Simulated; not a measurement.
# Al2BAs3: from a guess to a relaxed structure

The task: take a trial cell of Al2BAs3 to zero force and stress.

Method: DFT PBE, scalar-relativistic, plane waves, PAW.

### Step 1. The structure to begin with

It takes space group P-4m2 (No. 115, tetragonal). The conventional cell has a = 3.485 Å, b = 3.485 Å, c = 7.816 Å, α = 90.00°, β = 90.00°, γ = 90.00°. Al (site symmetry 2mm) is surrounded by 7 As at 2.64 to 2.72 Å and 2 B at 2.71 Å. B (site symmetry -4m2) is surrounded by 4 As at 2.46 Å and 4 Al at 2.71 Å. As (site symmetry 2mm) is surrounded by 5 Al at 2.64 to 2.72 Å. Around As (site symmetry -4m2) lie 4 B at 2.46 Å and 4 Al at 2.71 Å.

Coordinates:

```
CELL_PARAMETERS angstrom
3.48504 0.00000 0.00000
0.00000 3.48504 0.00000
0.00000 0.00000 7.81643
ATOMIC_POSITIONS crystal
Al 0.50000 0.00000 0.73448
Al 0.00000 0.50000 0.26552
B 0.50000 0.50000 0.00000
As 0.50000 0.00000 0.38616
As 0.00000 0.50000 0.61384
As 0.00000 0.00000 0.00000
```

A structure generator made this guess: species swapped into a database cell of Hf2SiAs3 (P-4m2, No. 115), with Al on the Hf sites and B on the Si sites. Its size is a rough estimate.

### Step 2. A first look at the guess

input.yaml

```yaml
crystal:
  lattice:
    - [3.48504179, 0.0, 0.0]
    - [0.0, 3.48504179, 0.0]
    - [0.0, 0.0, 7.81643472]
  atoms:
    - { symbol: Al, position: [0.5, 0.0, 0.73447907] }
    - { symbol: Al, position: [0.0, 0.5, 0.26552093] }
    - { symbol: B, position: [0.5, 0.5, 0.0] }
    - { symbol: As, position: [0.5, 0.0, 0.38616329] }
    - { symbol: As, position: [0.0, 0.5, 0.61383671] }
    - { symbol: As, position: [0.0, 0.0, 0.0] }
basis:
  ecutwfc: 420
kpoints:
  mp_grid: { grid: [6, 6, 2] }
hamiltonian:
  xc: pbe
scf:
  occupations: { method: gaussian, width: 0.1 }
  lower_state_search: "off"
output:
  forces: true
  stress: true
  eigenvalues: true
```

Launch:

```
> dft run input.yaml --threads 1 --pin off --max-ram 2560MiB --backend cpu --events-out ev --progress --plain --runs-dir out
```

The log of the run (excerpt; [...] marks lines left out):

```text
Warning: RAYON_NUM_THREADS=1 ignored (pool sized by the plan → 1); use --threads N
[...]
Pseudopotentials: kind: paw
Pseudopotential: Al, paw, valence charge 3, recommended cutoff 420 eV (normal), Al.paw
Pseudopotential: B, paw, valence charge 3, recommended cutoff 420 eV (normal), B.paw
Pseudopotential: As, paw, valence charge 15, recommended cutoff 420 eV (normal), As.paw
Functional definition: PBE
[...]
Crystal: 6 atoms, lattice volume = 94.935 Å³
Basis set: ecut = 420 eV, 1839 PW (Γ), exchange–correlation on 48×48×108 points (8 copies of the dense FFT grid, shifted against one another)
Bands: 33, of which v1, the nominal top of the filled ones, is band 27 counted from 1 (26 counted from 0)
Symmetry: 8 space group operations
[...]
SCF converged after 8 iterations
Free energy (F): -15796.604421 eV
[...]
E sigma→0 (E₀):  -15796.593184 eV
Entropy (-TS):   -0.022473 eV (-3.746 meV/atom)
Fermi energy:    11.048821 eV
[...]
--- Forces (eV/Å), atoms counted from 1 ---
  atom   1  Al     0.00000000    -0.00000000     0.51486732
  atom   2  Al     0.00000000     0.00000000    -0.51486732
  atom   3  B      0.00000000     0.00000000    -0.00000000
  atom   4  As     0.00000000    -0.00000000    -0.02936089
  atom   5  As     0.00000000     0.00000000     0.02936089
  atom   6  As    -0.00000000     0.00000000     0.00000000
[...]
--- Stress (GPa, compression-positive) ---
        2.466100       0.000000       0.000000
        0.000000       2.466100       0.000000
        0.000000       0.000000      -0.658743
  P = ⅓ Tr σ = 1.4245 GPa (14.245 kbar)
--- Band table (eV; the first three rows and the last of 20) ---
[...]
```

Run time: 13 s. Hardware: 1 thread of AMD EPYC (Zen 3), shared host; peak memory 0.36 GiB.

The probe gives pressure 1.4 GPa, largest force 0.51 eV/Å, gap on this mesh none (metal). A cheap, loose relaxation comes first.

(Part 1 of 3 ends here.)
